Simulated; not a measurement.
**RbCaH₃: energy over volume and cell shape**

Program: an electronic-structure code. Level of theory: DFT PBE, scalar-relativistic, plane waves, PAW. These are calculated values, not measurements.

## 1. The structure to begin with

Symmetry: Pm-3m, No. 221, cubic system. Conventional cell: a = 4.547 Å, b = 4.547 Å, c = 4.547 Å, α = 90.00°, β = 90.00°, γ = 90.00°. Rb (site symmetry m-3m) is surrounded by 12 H at 3.22 Å. Ca (site symmetry m-3m) is surrounded by 6 H at 2.27 Å. Around H (site symmetry 4/mmm) lie 2 Ca at 2.27 Å and 4 Rb at 3.22 Å.

As a file:

```
CELL_PARAMETERS angstrom
4.54700 0.00000 0.00000
0.00000 4.54700 0.00000
0.00000 0.00000 4.54700
ATOMIC_POSITIONS crystal
Rb 0.00000 0.00000 0.00000
Ca 0.50000 0.50000 0.50000
H 0.00000 0.50000 0.50000
H 0.50000 0.00000 0.50000
H 0.50000 0.50000 0.00000
```

The structure comes from the Crystallography Open Database.

## 5. Plan of the scan

The energy is mapped over volume and the cell's shape.

- volume per atom: 7 values from 16.47 to 20.96 Å³
- c/a of the conventional cell: 7 values from 0.886 to 1.128

Nothing else is relaxed (symmetry fixes all fractional coordinates). Energies count from the relaxed crystal. Points are written as (first, second).

(The set-up runs are not shown.)

## 6. Point (20.96 Å³, 0.886)

Contents of input.yaml:

```yaml
crystal:
  lattice:
    - [4.9084575704, 0.0, 0.0]
    - [0.0, 4.9084575704, 0.0]
    - [0.0, 0.0, 4.3508567904]
  atoms:
    - { symbol: Rb, position: [0.0, 0.0, 0.0] }
    - { symbol: Ca, position: [0.5, 0.5, 0.5] }
    - { symbol: H, position: [0.0, 0.5, 0.5] }
    - { symbol: H, position: [0.5, 0.0, 0.5] }
    - { symbol: H, position: [0.5, 0.5, 0.0] }
basis:
  ecutwfc: 520.0
kpoints:
  mp_grid: { grid: [6, 6, 6] }
hamiltonian:
  xc: pbe
scf:
  occupations: { method: gaussian, width: 0.05 }
output:
  forces: true
  stress: true
  eigenvalues: true
  write_density: true
  write_potential: true
  elf: true
  volumetric_format: npy
```

On the command line:

```sh
dft run input.yaml --threads 1 --pin off --max-ram 2048MiB --backend cpu --events-out ev --progress --plain --runs-dir out
```

What time and memory should one allow on 1 thread of Arm Neoverse V1, shared host?

About 8.7 s, with a peak of 0.38 GiB.
